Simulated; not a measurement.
# GaRe2Sb3: what a guessed cell relaxes into, part 4 of 4

The task: take a trial cell of GaRe2Sb3 to zero force and stress.

DFT PBE, scalar-relativistic, plane waves, PAW. The steps go on from the part before.

## Step 6: Full relaxation

The end of the coarse run is made exact in the group found at a tolerance of 0.06 Å and reduced to its primitive cell.

File input.yaml:

```yaml
crystal:
  lattice:
    - [2.0118721958, -9.5037997837, 0.0]
    - [2.0118721958, 9.5037997837, 0.0]
    - [0.0, 0.0, 3.3524483815]
  atoms:
    - { symbol: Ga, position: [0.0, 0.0, 0.0] }
    - { symbol: Re, position: [0.1084389538, 0.8915610462, 0.5] }
    - { symbol: Re, position: [0.8915610462, 0.1084389538, 0.5] }
    - { symbol: Sb, position: [0.5, 0.5, 0.5] }
    - { symbol: Sb, position: [0.3288645866, 0.6711354134, 0.0] }
    - { symbol: Sb, position: [0.6711354134, 0.3288645866, 0.0] }
basis:
  ecutwfc: 420
kpoints:
  mp_grid: { grid: [10, 10, 12] }
hamiltonian:
  xc: pbe
scf:
  occupations: { method: gaussian, width: 0.1 }
output:
  forces: true
  stress: true
  eigenvalues: true
relax:
  adjacent_minimum: "off"
  f_tol: 0.01
  max_steps: 80
  cell: { stress_tol: 0.05 }
```

On the command line:

```
$ dft run input.yaml --threads 1 --pin off --max-ram 2560MiB --backend cpu --events-out ev --progress --plain --runs-dir out
```

Standard output:

```text
Warning: RAYON_NUM_THREADS=1 ignored (pool sized by the plan → 1); use --threads N
basis.fft_grid_basis auto: the FFT boxes are laid along the combinations [[1, 1, 0], [0, 1, 0], [0, 0, 1]] of the cell's own vectors, 4.024, 9.714 and 3.352 Å long. The dense box has 27×72×24 points. Along the cell's own vectors, as sized, it would have 72×72×24, 2.67 times as many. Of the 8 symmetry operations that the crystal satisfies within crystal.symmetry.tolerance (time reversal apart; of a slab, those that keep its plane) the dense box along the cell's own vectors carries 8, and the one as laid loses 4 of those. basis.fft_grid_basis: typed keeps the cell's own vectors: state it where this run's energies or levels are differenced outside the engine with another run's, or held beside a run that keeps those vectors.
Engine: dft, x86_64-unknown-linux-gnu
Pseudopotentials: kind: paw
Pseudopotential: Ga, paw, valence charge 13, recommended cutoff 420 eV (normal), Ga.paw
Pseudopotential: Re, paw, valence charge 15, recommended cutoff 420 eV (normal), Re.paw
Pseudopotential: Sb, paw, valence charge 15, recommended cutoff 420 eV (normal), Sb.paw
Functional definition: PBE
  parameter kappa = 0.804
  parameter beta = 0.06672455060314922
  exchange = pbe_x(kappa = kappa, mu = beta*pi^2/3)
  correlation = pbe_c(beta = beta)
Crystal: 6 atoms, lattice volume = 128.201 Å³
Basis set: ecut = 420 eV, 2519 PW (Γ), FFT grids on a1+a2, a2, a3, exchange–correlation on 54×144×48 points (8 copies of the dense FFT grid, shifted against one another)
Bands: 53, of which v1, the nominal top of the filled ones, is band 44 counted from 1 (43 counted from 0)
Symmetry: 8 space group operations
Space group: Cmmm (ITA 65), of the structure as read, at distance tolerance 5.0e-5 Å
k-points: 217 of 1200
Non-local potential: Ga, projectors of the file, l = 0: 2, l = 1: 2, l = 2: 3, l = 3: 1
Non-local potential: Re, projectors of the file, l = 0: 3, l = 1: 2, l = 2: 2, l = 3: 1
Non-local potential: Sb, projectors of the file, l = 0: 2, l = 1: 2, l = 2: 2, l = 3: 2
PAW form: soft (Blöchl's): semilocal exchange-correlation on the pseudo side does not see the compensation charge
PAW one-centre angular grid: Ga, 590 points (default); XC on 64 Gauss nodes
PAW one-centre angular grid: Re, 590 points (default); XC on 64 Gauss nodes
PAW one-centre angular grid: Sb, 590 points (default); XC on 64 Gauss nodes
Initial density: superposition of atomic densities (neutral atoms: chi_scale 0, normalization atom), corrected by the library's trained network
Initial wavefunctions: pseudopotential atomic-orbital guess
Functional: x = pbe(κ = 0.804, μ = 0.2195149727645171), c = pbe(β = 0.06672455060314922)
SCF iter   1: F=—  HF=-44968.465147 eV  |F-HF|=—  |Δ(HF+E_count)|=         —  Δρ=6.01e-3  dr2=3.06e-2  ethr=1.77e-3  ⟨swp⟩=7.4  Hψ=43158  notcnv=0  defer=10
preconditioner: auto → LDOS  [metal: Δε(μ)=0.001 eV  Ē_g=9.310 eV  σ=0.100 eV  W_gap=0.00  n_scr=36 (ndim 8)  ℏωp=21.3 eV  f_vac=0.011  D(μ)=4.35/eV (n_scr^D=36)  β→1.0]
SCF iter   2: F=—  HF=-44968.465548 eV  |F-HF|=—  |Δ(HF+E_count)|=   4.01e-4  Δρ=2.06e-3  dr2=5.91e-3  ethr=3.48e-5  ⟨swp⟩=2.0  Hψ=22370  notcnv=0  defer=19
SCF iter   3: F=—  HF=-44968.464138 eV  |F-HF|=—  |Δ(HF+E_count)|=   1.41e-3  Δρ=6.40e-4  dr2=8.68e-4  ethr=6.71e-6  ⟨swp⟩=2.0  Hψ=20263  notcnv=0  defer=19
SCF iter   4: F=—  HF=-44968.463930 eV  |F-HF|=—  |Δ(HF+E_count)|=   2.08e-4  Δρ=2.73e-4  dr2=8.72e-5  ethr=9.86e-7  ⟨swp⟩=2.0  Hψ=15611  notcnv=0  defer=19
SCF iter   5: F=—  HF=-44968.463932 eV  |F-HF|=—  |Δ(HF+E_count)|=   1.84e-6  Δρ=5.11e-5  dr2=2.48e-6  ethr=9.91e-8  ⟨swp⟩=2.0  Hψ=15649  notcnv=0  defer=19
SCF iter   6: F=—  HF=-44968.463933 eV  |F-HF|=—  |Δ(HF+E_count)|=   7.43e-7  Δρ=1.86e-5  dr2=3.84e-7  ethr=2.81e-9  ⟨swp⟩=2.0  Hψ=16465  notcnv=0  defer=19
SCF iter   7: F=-44968.463933 eV  HF=-44968.463933 eV  |F-HF|=2.52e-9  |Δ(HF+E_count)|=   2.42e-7  Δρ=3.62e-6  dr2=1.36e-8  ethr=1.14e-10  ⟨swp⟩=9.7  Hψ=46832  notcnv=0
SCF 1 converged in 7 iterations: F = -44968.463933 eV  dr2 = 1.36e-8
relax step   1: F+E_penalty+E_count = -44968.46393313 eV  Δ(F+E_penalty+E_count) = +0.000e0 eV  max|allowed force component| = 4.461e-2 eV/Å  Δτ_max = 0.0000 Å  P = +0.065 GPa  Ω = 128.201 Å³  (7 SCF iters, dr2 threshold 1.00e-7 eV, accepted)
Crystal: 6 atoms, lattice volume = 129.069 Å³
Basis set: ecut = 420 eV, 2549 PW (Γ), FFT grids on a1+a2, a2, a3, exchange–correlation on 54×144×48 points (8 copies of the dense FFT grid, shifted against one another)
Initial density: handed on by an earlier stage of this run
Initial wavefunctions: those handed on with the density
iter 1 solved again at ethr=1.08e-5 eV; its pass at ethr=3.10e-3 eV (dr2=9.47e-3 eV) is discarded
SCF iter   1: F=—  HF=-44968.469432 eV  |F-HF|=—  |Δ(HF+E_count)|=         —  Δρ=1.85e-3  dr2=9.30e-3  ethr=1.08e-5  ⟨swp⟩=1.2  Hψ=57721  notcnv=0
preconditioner: auto → LDOS  [metal: Δε(μ)=0.015 eV  Ē_g=9.322 eV  σ=0.100 eV  W_gap=0.08  n_scr=36 (ndim 8)  ℏωp=21.2 eV  f_vac=0.016  D(μ)=4.23/eV (n_scr^D=28)  β→1.0]
SCF iter   2: F=—  HF=-44968.468653 eV  |F-HF|=—  |Δ(HF+E_count)|=   7.79e-4  Δρ=6.45e-4  dr2=2.40e-3  ethr=1.06e-5  ⟨swp⟩=2.0  Hψ=14099  notcnv=0
SCF iter   3: F=—  HF=-44968.468370 eV  |F-HF|=—  |Δ(HF+E_count)|=   2.83e-4  Δρ=1.82e-4  dr2=1.58e-4  ethr=2.73e-6  ⟨swp⟩=2.0  Hψ=19709  notcnv=0
SCF iter   4: F=—  HF=-44968.468373 eV  |F-HF|=—  |Δ(HF+E_count)|=   2.71e-6  Δρ=4.19e-5  dr2=3.51e-6  ethr=1.80e-7  ⟨swp⟩=2.2  Hψ=15795  notcnv=0
SCF iter   5: F=-44968.468372 eV  HF=-44968.468373 eV  |F-HF|=7.57e-7  |Δ(HF+E_count)|=   7.86e-8  Δρ=2.00e-5  dr2=3.86e-7  ethr=6.82e-10  ⟨swp⟩=7.1  Hψ=53025  notcnv=0
SCF 2 converged in 5 iterations: F = -44968.468372 eV  dr2 = 3.86e-7
relax step   2: F+E_penalty+E_count = -44968.46837222 eV  Δ(F+E_penalty+E_count) = -4.439e-3 eV  max|allowed force component| = 1.922e-2 eV/Å  Δτ_max = 0.0133 Å  P = -0.058 GPa  Ω = 129.069 Å³  energy of the carried Pulay correction = -3.839e-4 eV  (5 SCF iters, dr2 threshold 6.00e-7 eV, accepted)
Crystal: 6 atoms, lattice volume = 129.349 Å³
Basis set: ecut = 420 eV, 2537 PW (Γ), FFT grids on a1+a2, a2, a3, exchange–correlation on 54×144×48 points (8 copies of the dense FFT grid, shifted against one another)
iter 1 solved again at ethr=1.33e-6 eV; its pass at ethr=3.10e-3 eV (dr2=1.17e-3 eV) is discarded
SCF iter   1: F=—  HF=-44968.467796 eV  |F-HF|=—  |Δ(HF+E_count)|=         —  Δρ=8.53e-4  dr2=1.17e-3  ethr=1.33e-6  ⟨swp⟩=2.6  Hψ=54349  notcnv=0
preconditioner: auto → LDOS  [metal: Δε(μ)=0.004 eV  Ē_g=9.334 eV  σ=0.100 eV  W_gap=0.02  n_scr=36 (ndim 8)  ℏωp=21.2 eV  f_vac=0.020  D(μ)=4.00/eV (n_scr^D=28)  β→1.0]
SCF iter   2: F=—  HF=-44968.467666 eV  |F-HF|=—  |Δ(HF+E_count)|=   1.30e-4  Δρ=3.47e-4  dr2=4.02e-4  ethr=1.33e-6  ⟨swp⟩=2.0  Hψ=20451  notcnv=0
SCF iter   3: F=—  HF=-44968.467597 eV  |F-HF|=—  |Δ(HF+E_count)|=   6.95e-5  Δρ=7.43e-5  dr2=1.37e-5  ethr=4.57e-7  ⟨swp⟩=2.0  Hψ=17003  notcnv=0
SCF iter   4: F=—  HF=-44968.467621 eV  |F-HF|=—  |Δ(HF+E_count)|=   2.45e-5  Δρ=2.52e-5  dr2=7.44e-7  ethr=1.56e-8  ⟨swp⟩=2.0  Hψ=19606  notcnv=0
SCF iter   5: F=-44968.467621 eV  HF=-44968.467621 eV  |F-HF|=7.21e-8  |Δ(HF+E_count)|=   2.64e-7  Δρ=7.35e-6  dr2=7.20e-8  ethr=1.29e-10  ⟨swp⟩=6.8  Hψ=52181  notcnv=0
SCF 3 converged in 5 iterations: F = -44968.467621 eV  dr2 = 7.20e-8
relax step   3: F+E_penalty+E_count = -44968.46762087 eV  Δ(F+E_penalty+E_count) = +7.513e-4 eV  max|allowed force component| = 7.365e-2 eV/Å  Δτ_max = 0.0179 Å  P = +0.176 GPa  Ω = 129.349 Å³  energy of the carried Pulay correction = -5.073e-4 eV  (5 SCF iters, dr2 threshold 1.13e-7 eV, rejected (line search))
Crystal: 6 atoms, lattice volume = 129.113 Å³
iter 1 solved again at ethr=4.89e-7 eV; its pass at ethr=3.10e-3 eV (dr2=4.31e-4 eV) is discarded
SCF iter   1: F=—  HF=-44968.468841 eV  |F-HF|=—  |Δ(HF+E_count)|=         —  Δρ=6.39e-4  dr2=4.88e-4  ethr=4.89e-7  ⟨swp⟩=3.0  Hψ=52031  notcnv=0
preconditioner: auto → LDOS  [metal: Δε(μ)=0.005 eV  Ē_g=9.328 eV  σ=0.100 eV  W_gap=0.03  n_scr=36 (ndim 8)  ℏωp=21.2 eV  f_vac=0.017  D(μ)=4.08/eV (n_scr^D=28)  β→1.0]
SCF iter   2: F=—  HF=-44968.468779 eV  |F-HF|=—  |Δ(HF+E_count)|=   6.19e-5  Δρ=2.43e-4  dr2=1.59e-4  ethr=4.89e-7  ⟨swp⟩=2.0  Hψ=20457  notcnv=0
SCF iter   3: F=—  HF=-44968.468747 eV  |F-HF|=—  |Δ(HF+E_count)|=   3.15e-5  Δρ=5.28e-5  dr2=5.64e-6  ethr=1.81e-7  ⟨swp⟩=2.0  Hψ=18208  notcnv=0
SCF iter   4: F=—  HF=-44968.468772 eV  |F-HF|=—  |Δ(HF+E_count)|=   2.49e-5  Δρ=1.52e-5  dr2=4.37e-7  ethr=6.41e-9  ⟨swp⟩=2.0  Hψ=18248  notcnv=0
SCF iter   5: F=—  HF=-44968.468772 eV  |F-HF|=—  |Δ(HF+E_count)|=   7.21e-8  Δρ=3.96e-6  dr2=2.23e-8  ethr=4.97e-10  ⟨swp⟩=2.0  Hψ=18199  notcnv=0
SCF iter   6: F=—  HF=-44968.468772 eV  |F-HF|=—  |Δ(HF+E_count)|=   3.55e-9  Δρ=1.04e-6  dr2=1.23e-9  ethr=2.53e-11  ⟨swp⟩=2.0  Hψ=14114  notcnv=0
SCF iter   7: F=—  HF=-44968.468772 eV  |F-HF|=—  |Δ(HF+E_count)|=  6.18e-10  Δρ=3.25e-7  dr2=1.36e-10  ethr=1.40e-12  ⟨swp⟩=2.1  Hψ=16825  notcnv=0
SCF iter   8: F=-44968.468772 eV  HF=-44968.468772 eV  |F-HF|=1.46e-11  |Δ(HF+E_count)|=  4.37e-11  Δρ=1.13e-7  dr2=2.08e-11  ethr=1.00e-12  ⟨swp⟩=5.1  Hψ=41224  notcnv=0
SCF 4 converged in 8 iterations: F = -44968.468772 eV  dr2 = 2.08e-11
relax step   4: F+E_penalty+E_count = -44968.46877235 eV  Δ(F+E_penalty+E_count) = -4.001e-4 eV  max|allowed force component| = 5.748e-3 eV/Å  Δτ_max = 0.0034 Å  P = +0.003 GPa  Ω = 129.113 Å³  energy of the carried Pulay correction = -4.032e-4 eV  (8 SCF iters, accepted)
Crystal: 6 atoms, lattice volume = 129.137 Å³
Basis set: ecut = 420 eV, 2545 PW (Γ), FFT grids on a1+a2, a2, a3, exchange–correlation on 54×144×48 points (8 copies of the dense FFT grid, shifted against one another)
iter 1 solved again at ethr=3.49e-8 eV; its pass at ethr=3.10e-3 eV (dr2=3.07e-5 eV) is discarded
SCF iter   1: F=—  HF=-44968.468801 eV  |F-HF|=—  |Δ(HF+E_count)|=         —  Δρ=1.36e-4  dr2=2.87e-5  ethr=3.49e-8  ⟨swp⟩=3.0  Hψ=53294  notcnv=0
preconditioner: auto → LDOS  [metal: Δε(μ)=0.004 eV  Ē_g=9.328 eV  σ=0.100 eV  W_gap=0.02  n_scr=36 (ndim 8)  ℏωp=21.2 eV  f_vac=0.018  D(μ)=4.07/eV (n_scr^D=28)  β→1.0]
SCF iter   2: F=—  HF=-44968.468832 eV  |F-HF|=—  |Δ(HF+E_count)|=   3.04e-5  Δρ=5.51e-5  dr2=3.80e-6  ethr=3.26e-8  ⟨swp⟩=2.0  Hψ=17610  notcnv=0
SCF iter   3: F=—  HF=-44968.468825 eV  |F-HF|=—  |Δ(HF+E_count)|=   7.04e-6  Δρ=1.36e-5  dr2=3.67e-7  ethr=4.31e-9  ⟨swp⟩=2.0  Hψ=20797  notcnv=0
SCF iter   4: F=—  HF=-44968.468825 eV  |F-HF|=—  |Δ(HF+E_count)|=   5.71e-8  Δρ=3.02e-6  dr2=1.42e-8  ethr=4.18e-10  ⟨swp⟩=2.0  Hψ=13122  notcnv=0
SCF iter   5: F=-44968.468825 eV  HF=-44968.468825 eV  |F-HF|=2.38e-9  |Δ(HF+E_count)|=  6.77e-10  Δρ=9.13e-7  dr2=2.55e-9  ethr=1.19e-11  ⟨swp⟩=4.8  Hψ=41655  notcnv=0
SCF 5 converged in 5 iterations: F = -44968.468825 eV  dr2 = 2.55e-9
relax step   5: F+E_penalty+E_count = -44968.46882457 eV  Δ(F+E_penalty+E_count) = -5.222e-5 eV  max|allowed force component| = 3.211e-3 eV/Å  Δτ_max = 0.0008 Å  P = -0.022 GPa  Ω = 129.137 Å³  energy of the carried Pulay correction = -4.138e-4 eV  (5 SCF iters, dr2 threshold 1.05e-8 eV, accepted)
Initial wavefunctions: pseudopotential atomic-orbital guess (no wavefunctions were taken with the density)
iter 1 solved again at ethr=2.09e-7 eV; its pass at ethr=3.10e-3 eV (dr2=1.84e-4 eV) is discarded
SCF iter   1: F=—  HF=-44968.468993 eV  |F-HF|=—  |Δ(HF+E_count)|=         —  Δρ=1.42e-4  dr2=6.61e-7  ethr=2.09e-7  ⟨swp⟩=3.2  Hψ=71217  notcnv=0
preconditioner: auto → LDOS  [metal: Δε(μ)=0.004 eV  Ē_g=9.327 eV  σ=0.100 eV  W_gap=0.02  n_scr=36 (ndim 8)  ℏωp=21.2 eV  f_vac=0.018  D(μ)=4.07/eV (n_scr^D=28)  β→1.0]
SCF iter   2: F=—  HF=-44968.469235 eV  |F-HF|=—  |Δ(HF+E_count)|=   2.42e-4  Δρ=6.47e-6  dr2=3.34e-8  ethr=7.51e-10  ⟨swp⟩=2.0  Hψ=21063  notcnv=0
SCF iter   3: F=—  HF=-44968.469235 eV  |F-HF|=—  |Δ(HF+E_count)|=   2.15e-9  Δρ=5.63e-6  dr2=3.46e-8  ethr=3.80e-11  ⟨swp⟩=2.0  Hψ=21113  notcnv=0
SCF iter   4: F=—  HF=-44968.469235 eV  |F-HF|=—  |Δ(HF+E_count)|=   2.22e-8  Δρ=8.64e-7  dr2=6.82e-10  ethr=3.80e-11  ⟨swp⟩=2.0  Hψ=15930  notcnv=0
SCF iter   5: F=-44968.469235 eV  HF=-44968.469235 eV  |F-HF|=2.18e-11  |Δ(HF+E_count)|=  2.91e-10  Δρ=2.19e-7  dr2=4.94e-11  ethr=1.00e-12  ⟨swp⟩=4.2  Hψ=52473  notcnv=0
SCF 6 converged in 5 iterations: F = -44968.469235 eV  dr2 = 4.94e-11
relax step   6: F+E_penalty+E_count = -44968.46923478 eV  Δ(F+E_penalty+E_count) = -4.102e-4 eV  max|allowed force component| = 3.190e-3 eV/Å  Δτ_max = 0.0000 Å  P = -0.022 GPa  Ω = 129.137 Å³  stress off target by 4.21e-2 GPa  SCF on the basis re-selected at this cell (its energy is not comparable with the rows above)  (5 SCF iters)
basis re-selected at this cell: Δ(F+E_penalty+E_count) = -4.102e-4 eV, ΔP = -0.000 GPa vs the last step (what re-selecting the basis moved, of the pressure what is left beyond the Pulay correction that the steps carried, after the strain that the cell walked since its last selection, with what the two solves' SCF thresholds leave and, on support functions, any second-order correction that the steps lacked; it is no measure of the basis error at this ecutwfc). This SCF's stress stands 4.21e-2 GPa from its target on what of the cell is left free (relax.cell.stress_tol is 5.00e-2 GPa) and its largest allowed force component is 3.19e-3 eV/Å (relax.f_tol is 1.00e-2 eV/Å): within both
SCF converged after 5 iterations
Free energy (F): -44968.469235 eV
Harris-Foulkes:  -44968.469235 eV  (|F-HF|=2.18e-11)
Internal energy: -44968.448903 eV  (E = F + TS)
E sigma→0 (E₀):  -44968.459069 eV
Entropy (-TS):   -0.020332 eV (-3.389 meV/atom)
Fermi energy:    13.962881 eV
--- Per-component energies (eV) ---
  E_band       = -746.477671
  E_kinetic    = 1817.030321
  E_local      = -9946.112227  (includes V_loc(G=0)·N_el)
  E_nonlocal   = 1620.498775
  E_hartree    = 4451.036496
  E_xc         = -1289.424415
  E_vxc        = -951.903302  (∫ρ·V_xc dr)
  E_paw        = -33038.113334  (= ΣΔE_a)
  E_vpaw       = -2188.064350  (= ΣTr[D̂ρ^β])
  E_aug_tail   = -0.000241  (compensation charges beyond the density's cutoff)
  E_ewald      = -8583.364278
  E_smearing   = -0.020332  (= −TS)
  E_closure    = -0.000000  (closes the sum)
  Σ components = -44968.469235   (vs F -44968.469235, Δ=0.00e0)
--- Forces (eV/Å), atoms counted from 1 ---
  atom   1  Ga     0.00000000     0.00000000     0.00000000
  atom   2  Re    -0.00000000    -0.00139540     0.00000000
  atom   3  Re     0.00000000     0.00139540    -0.00000000
  atom   4  Sb    -0.00000000     0.00000000     0.00000000
  atom   5  Sb     0.00000000     0.00318960    -0.00000000
  atom   6  Sb     0.00000000    -0.00318960     0.00000000
  max |Σ_I F_I| component: 4.34e-19 eV/Å
--- Stress (GPa, compression-positive) ---
       -0.042097       0.000000       0.000000
        0.000000      -0.000899      -0.000000
        0.000000      -0.000000      -0.022897
  P = ⅓ Tr σ = -0.0220 GPa (-0.220 kbar)
--- Band table (eV; the first three rows and the last of 217) ---
  k-point 0: bands = ["-65.6599", "-65.6599", "-27.6092", "-27.6086", "-27.5832", "-27.5831", "-27.5329", "-27.5270", "-15.5549", "-15.5543", "-15.4622", "-15.4621", "-15.4289", "-14.9424", "-14.9341", "-14.8963", "-14.8919", "-14.8724", "-14.8708", "-14.8683", "-14.8647", "-14.8603", "-14.8524", "-1.2753", "-1.2062", "-1.1848", "-1.0689", "-1.0617", "0.7472", "3.2796", "3.3480", "8.8882", "9.2686", "9.4763", "10.0268", "10.8371", "11.6290", "11.8938", "12.2523", "12.4854", "13.2016", "13.4240", "13.7548", "13.7594", "14.6215", "14.7191", "15.6330", "16.2406", "17.3151", "17.3350", "17.7782", "18.0791", "19.1734"]
  k-point 1: bands = ["-65.6598", "-65.6597", "-27.6087", "-27.6081", "-27.5886", "-27.5885", "-27.5323", "-27.5265", "-15.5558", "-15.5507", "-15.4620", "-15.4606", "-15.4304", "-14.9378", "-14.9293", "-14.8979", "-14.8934", "-14.8737", "-14.8721", "-14.8682", "-14.8643", "-14.8599", "-14.8524", "-1.2722", "-1.2153", "-1.1696", "-1.0688", "-1.0650", "0.8314", "3.3780", "3.4239", "8.9402", "9.3631", "9.5556", "9.9168", "10.8917", "11.6374", "11.6417", "12.2900", "12.3274", "13.0845", "13.3178", "13.4437", "13.9051", "14.3366", "15.0036", "15.8528", "16.0621", "16.7918", "17.1615", "17.3825", "18.1793", "19.3581"]
  k-point 2: bands = ["-65.6594", "-65.6593", "-27.6075", "-27.6069", "-27.6035", "-27.6034", "-27.5306", "-27.5251", "-15.5599", "-15.5398", "-15.4615", "-15.4558", "-15.4346", "-14.9252", "-14.9165", "-14.9022", "-14.8976", "-14.8772", "-14.8753", "-14.8683", "-14.8631", "-14.8586", "-14.8527", "-1.2642", "-1.2399", "-1.1302", "-1.0741", "-1.0686", "1.0866", "3.6478", "3.6676", "9.0658", "9.2770", "9.6356", "9.8009", "10.9987", "11.3986", "11.6254", "11.9899", "12.3814", "12.5160", "13.0420", "13.0910", "14.1312", "14.2474", "15.0915", "15.6319", "15.8832", "16.1400", "16.6639", "17.4525", "18.6701", "19.5727"]
  k-point 216: bands = ["-65.6577", "-65.6577", "-27.6643", "-27.6634", "-27.6022", "-27.6017", "-27.5238", "-27.5195", "-15.5765", "-15.5065", "-15.4594", "-15.4516", "-15.4247", "-14.9201", "-14.9145", "-14.8903", "-14.8883", "-14.8823", "-14.8763", "-14.8698", "-14.8542", "-14.8458", "-14.8443", "-1.3368", "-1.2332", "-1.1084", "-1.0680", "-0.9965", "3.2379", "4.9725", "5.0056", "5.9438", "7.8082", "9.1917", "10.4117", "10.8827", "11.1909", "11.2758", "11.8067", "12.1765", "12.6265", "13.0545", "13.1516", "13.6483", "15.1902", "15.4745", "15.6316", "15.7163", "15.9212", "16.3973", "17.2132", "17.7621", "17.9641"]
--- Relaxed structure (5 steps of the walk, 4 accepted, 1 SCFs on fresh bases) ---
  F+E_penalty+E_count = -44968.46923478 eV   max|allowed force component| = 3.190e-3 eV/Å   (the final SCF, on the basis selected at the relaxed cell)
  cell:  # Å, volume = 129.1365 Å³
    - [1.9929462828588258, -9.630035961737732, -1.2639110872427642e-33]
    - [1.9929462828588258, 9.630035961737732, 1.8809298577493219e-34]
    - [-1.1524313679413887e-33, 2.5609592033221867e-34, 3.3643066017795404]
  atoms:
    - { symbol: Ga, position: [1.5210788627162583e-20, -1.521078862716253e-20, 3.8420527231643755e-35] }
    - { symbol: Re, position: [0.1076290272315214, 0.8923709727684785, 0.5] }
    - { symbol: Re, position: [0.8923709727684785, 0.1076290272315214, 0.5] }
    - { symbol: Sb, position: [0.5, 0.5, 0.5] }
    - { symbol: Sb, position: [0.3296962377811289, 0.6703037622188713, -9.403632084902438e-35] }
    - { symbol: Sb, position: [0.6703037622188713, 0.3296962377811289, 8.549011449961517e-35] }
```

It took 8.8 min on 1 thread of Intel Xeon Platinum 8259CL at 2.50GHz (Skylake/Cascade Lake), shared host; peak memory 1.3 GiB.

Step by step:

```csv
step,E - E(step 1) (eV/cell),largest force component (eV/Å),pressure (GPa),volume (Å³)
1,0.0000,0.0446,0.06,128.20
2,-0.0044,0.0192,-0.06,129.07
3,-0.0037,0.0736,0.18,129.35
4,-0.0048,0.0057,0.00,129.11
5,-0.0049,0.0032,-0.02,129.14
6,-0.0053,0.0032,-0.02,129.14
```

Step 1 is the start. Step 6 repeats the geometry before it on a plane-wave basis chosen anew for that cell, so its energy need not be comparable with the rows above. Step 3 was tried and not accepted.

Lengths and angles in the start's conventional setting:

|  | before | after | change |
| --- | --- | --- | --- |
| a (Å) | 4.024 | 3.986 | -0.9 % |
| b (Å) | 19.008 | 19.260 | +1.3 % |
| c (Å) | 3.352 | 3.364 | +0.4 % |
| volume (Å³/atom) | 21.37 | 21.52 | +0.7 % |
| shortest distance (Å) | 2.619 | 2.608 | -0.4 % |
| space group (0.01 Å) | Cmmm | Cmmm | same |

Forces and stress were held to the start's 8 operations: a distortion of lower symmetry was not tested.

## Step 7: Results

What follows sums up all 4 parts. Changes of volume or cell count from the first structure of part 1.

| quantity | value |
| --- | --- |
| symmetry at the end (tolerance 0.05 Å) | space group Cmmm (No. 65) |
| conventional cell | a = 3.986 Å, b = 19.260 Å, c = 3.364 Å, α = 90.00°, β = 90.00°, γ = 90.00° |
| volume | 21.52 Å³/atom |
| energy over the elements | +0.70 eV/atom |
| gap on the mesh | none (metal) |

**Reading.** The space group Cmmm (No. 65) is kept, and the volume per atom shrinks by 12.9 % from the first guess. With a positive formation energy it can't be a ground state. No finished test with a distortion of lower symmetry is shown, so the end may be a saddle point. The runs treat Re, Sb without spin-orbit coupling. Other magnetic orders were not searched.
